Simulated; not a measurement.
# GeI4: the cost of one run

Program: an electronic-structure code. Level of theory: DFT PBE, scalar-relativistic, plane waves, PAW. These are calculated values, not measurements.

2 further runs of the same task are left out: 1 that didn't finish, 1 set aside as unsound or not needed.

## 1. The system as given

The structure is cubic, space group I-43m (No. 217). Conventional cell: a = 7.969 Å, b = 7.969 Å, c = 7.969 Å, α = 90.00°, β = 90.00°, γ = 90.00°. Around Ge (site symmetry -43m) lie 4 I at 2.41 Å. Around I (site symmetry 3m) lie 1 Ge at 2.41 Å.

Structure file:

```cif
data_structure
_symmetry_space_group_name_H-M 'P 1'
_symmetry_Int_Tables_number 1
_cell_length_a 6.9011
_cell_length_b 6.9011
_cell_length_c 6.9011
_cell_angle_alpha 109.471
_cell_angle_beta 109.471
_cell_angle_gamma 109.471
_cell_volume 253.01
loop_
_atom_site_label
_atom_site_type_symbol
_atom_site_fract_x
_atom_site_fract_y
_atom_site_fract_z
_atom_site_occupancy
Ge1 Ge 0.00000 0.00000 0.00000 1
I1 I 0.34960 0.34960 0.34960 1
I2 I 0.65040 0.00000 0.00000 1
I3 I 0.00000 0.00000 0.65040 1
I4 I 0.00000 0.65040 0.00000 1
```

Recipe of the guess: species swapped into a database cell of GeF4 (I-43m, No. 217), with I on the F sites. The dimensions are guesses.

## 2. A first look at the guess

The input, input.yaml:

```yaml
crystal:
  lattice:
    - [-3.98435301, 3.98435301, 3.98435301]
    - [3.98435301, -3.98435301, 3.98435301]
    - [3.98435301, 3.98435301, -3.98435301]
  atoms:
    - { symbol: Ge, position: [0.0, 0.0, 0.0] }
    - { symbol: I, position: [0.34959999, 0.34959999, 0.34959999] }
    - { symbol: I, position: [0.65040001, 0.0, 0.0] }
    - { symbol: I, position: [0.0, 0.0, 0.65040001] }
    - { symbol: I, position: [0.0, 0.65040001, 0.0] }
basis:
  ecutwfc: 420
kpoints:
  mp_grid: { grid: [4, 4, 4] }
hamiltonian:
  xc: pbe
scf:
  occupations: { method: gaussian, width: 0.1 }
  lower_state_search: "off"
output:
  forces: true
  stress: true
  eigenvalues: true
```

The run is started by

```sh
> dft run input.yaml --threads 1 --pin off --max-ram 2048MiB --backend cpu --events-out ev --progress --plain --runs-dir out
```

**Question.** How long does this run take on 1 thread of Arm Neoverse V1, shared host, and how much memory does it need?

About 7.7 s, with a peak of 0.43 GiB.
